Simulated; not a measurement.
**CH6AlClSi: rigid scan of one bond length from a Python script**

How does the energy of CH6AlClSi change as one bond is stretched? Wanted for CH6AlClSi: a rigid scan of one bond length.

Program: an electronic-structure code, driven from Python. Level of theory: CAM-B3LYP/def2-SVP. These are calculated values, not measurements.

**1. Starting point**

Bond lengths: Si1–Al2 2.298 Å, Al2–C3 1.975 Å, C3–Cl4 1.691 Å, Si1–H5 1.521 Å, Si1–H6 1.470 Å, Si1–H7 1.464 Å, Al2–H8 1.635 Å, C3–H9 1.170 Å, C3–H10 1.126 Å. Angles (14 of 15 angles, heavy atoms first): Si1–Al2–C3 118.5°, Al2–C3–Cl4 111.8°, Si1–Al2–H8 121.1°, C3–Al2–H8 120.3°, Al2–Si1–H5 110.1°, Al2–Si1–H6 112.8°, Al2–Si1–H7 110.9°, Al2–C3–H9 108.9°, Al2–C3–H10 109.9°, Cl4–C3–H9 111.2°, Cl4–C3–H10 109.1°, H5–Si1–H6 107.3°, H5–Si1–H7 106.2°, H6–Si1–H7 109.1°.

The script holds or builds the structure itself.

**2. The code**

Contents of scan_ch6alclsi.py:

```python
"""Stretching a bond of CH6AlClSi, the rest held rigid."""

import warnings

import dft as az
from ase import Atoms
import numpy as np

BASIS_SET = "def2-SVP"
XC = "cam_b3lyp"


def main() -> None:
    warnings.simplefilter("ignore", az.DeckWarning)

    atoms = Atoms(["Si", "Al", "C", "Cl", "H", "H", "H", "H", "H", "H"], positions=[
        (-1.2283, 1.3729, 0.0943),
        (0.6606, 0.2323, -0.5491),
        (1.0182, -1.5334, 0.2612),
        (-0.2128, -2.6416, -0.0784),
        (-1.3417, 2.6769, -0.6797),
        (-1.2309, 1.7118, 1.5243),
        (-2.4351, 0.6049, -0.2187),
        (1.6978, 0.8637, -1.6438),
        (1.1596, -1.3986, 1.4151),
        (1.9957, -1.9401, -0.1222),
    ])
    mol = az.Crystal.molecule_from_ase(atoms)

    symbols = [site.symbol for site in mol.cartesian_sites]
    start = np.array([site.position_ang for site in mol.cartesian_sites])
    axis = (start[7] - start[1]) / np.linalg.norm(start[7] - start[1])
    moving = [7]
    lengths, energies = [1.439, 1.504, 1.569, 1.635, 1.7, 1.766, 1.831, 1.929], []
    for length in lengths:
        xyz = start.copy()
        xyz[moving] += (length - np.linalg.norm(start[7] - start[1])) * axis
        point = az.Crystal.molecule()
        for symbol, place in zip(symbols, xyz):
            point = point.atom(symbol, place.tolist())
        calc = point.calculation()
        calc = calc.basis(gaussian=BASIS_SET).functional(XC)
        report = calc.run(threads=1, pin="off").report
        energies.append(report["free_energy_ev"])
        print(f"r = {length:6.3f} A  E = {energies[-1]:.5f} eV  <S^2> = {abs(report['mean_field']['state']['spin_squared']):.3f}")

    # quartic fit about the minimum
    fit = np.polynomial.Polynomial.fit(lengths, np.array(energies) - min(energies), 4).convert()
    roots = [r.real for r in fit.deriv().roots() if abs(r.imag) < 1e-9 and fit.deriv(2)(r.real) > 0]
    r_e = min(roots, key=lambda r: abs(r - lengths[int(np.argmin(energies))]))
    print(f"minimum of the fit at {r_e:.4f} A, force constant {fit.deriv(2)(r_e):.2f} eV/A^2")


if __name__ == "__main__":
    main()
```

**3. What the engine is handed**

The package turns the script's settings into the engine's input (first run):

```yaml
crystal:
  periodic: [false, false, false]
  atoms:
    - { symbol: Si, position_ang: [-1.2283, 1.3729, 0.0943] }
    - { symbol: Al, position_ang: [0.6606, 0.2323, -0.5491] }
    - { symbol: C, position_ang: [1.0182, -1.5334, 0.2612] }
    - { symbol: Cl, position_ang: [-0.2128, -2.6416, -0.0784] }
    - { symbol: H, position_ang: [-1.3417, 2.6769, -0.6797] }
    - { symbol: H, position_ang: [-1.2309, 1.7118, 1.5243] }
    - { symbol: H, position_ang: [-2.4351, 0.6049, -0.2187] }
    - { symbol: H, position_ang: [1.5735323932811565, 0.7880515552619767, -1.5126432808762842] }
    - { symbol: H, position_ang: [1.1596, -1.3986, 1.4151] }
    - { symbol: H, position_ang: [1.9957, -1.9401, -0.1222] }
basis:
  gaussian:
    orbitals: def2-SVP
hamiltonian:
  xc: cam_b3lyp
```

**4. The run**

Launch:

```bash
$ python scan_ch6alclsi.py
```

Output:

```text
r =  1.439 A  E = -28121.26050 eV  <S^2> = 0.000
r =  1.504 A  E = -28121.38885 eV  <S^2> = 0.000
r =  1.569 A  E = -28121.43873 eV  <S^2> = 0.000
r =  1.635 A  E = -28121.42693 eV  <S^2> = 0.000
r =  1.700 A  E = -28121.36783 eV  <S^2> = 0.000
r =  1.766 A  E = -28121.27101 eV  <S^2> = 0.000
r =  1.831 A  E = -28121.14824 eV  <S^2> = 0.000
r =  1.929 A  E = -28120.92653 eV  <S^2> = 0.000
minimum of the fit at 1.5877 A, force constant 13.48 eV/A^2
```

Wall time 32 s (1 thread of Arm Neoverse V1, shared host); peak memory 0.29 GiB.

**5. What changed from run to run**

The engine's inputs for some of the other runs:

Run 3, against run 1:

```diff
@@ -11 +11 @@
-    - { symbol: H, position_ang: [1.5735323932811565, 0.7880515552619767, -1.5126432808762842] }
+    - { symbol: H, position_ang: [1.6560071751620113, 0.8382584365573602, -1.5996902763689296] }
```

Run 6, against run 1:

```diff
@@ -11 +11 @@
-    - { symbol: H, position_ang: [1.5735323932811565, 0.7880515552619767, -1.5126432808762842] }
+    - { symbol: H, position_ang: [1.7809881907814609, 0.9143411720588261, -1.7315999541539386] }
```

Run 7, against run 1:

```diff
@@ -11 +11 @@
-    - { symbol: H, position_ang: [1.5735323932811565, 0.7880515552619767, -1.5126432808762842] }
+    - { symbol: H, position_ang: [1.8222255817218884, 0.9394446127065179, -1.7751234519002614] }
```

**6. The runs side by side**

From the records of these 8 runs:

```
run  distance (Å)  energy from run 3 (eV)  SCF cycles  CPU time (s)
  1          1.44                  0.1782          16           3.9
  2          1.50                  0.0499          16             4
  3          1.57                  0.0000          16           3.8
  4          1.64                  0.0118          16           3.9
  5          1.70                  0.0709          16           3.9
  6          1.77                  0.1677          16           3.9
  7          1.83                  0.2905          16           3.9
  8          1.93                  0.5122          16             4
```

**7. Summary of results**

| quantity | value |
| --- | --- |
| bond length at the fit's minimum | 1.5877 Å |
| runs compared | 8 |
| range of energy | 0.512 eV |
| lowest point, distance (Å) | 1.57 |

What this shows: The lowest point, at 1.57, lies inside the range. The ends stand 0.178 and 0.512 eV above it. Caveats:
- The rest of the molecule is held rigid at a force-field or estimated start geometry, and the basis set is modest; single-reference methods fail as a bond breaks.
- The orbitals are restricted, so S² is zero by construction.
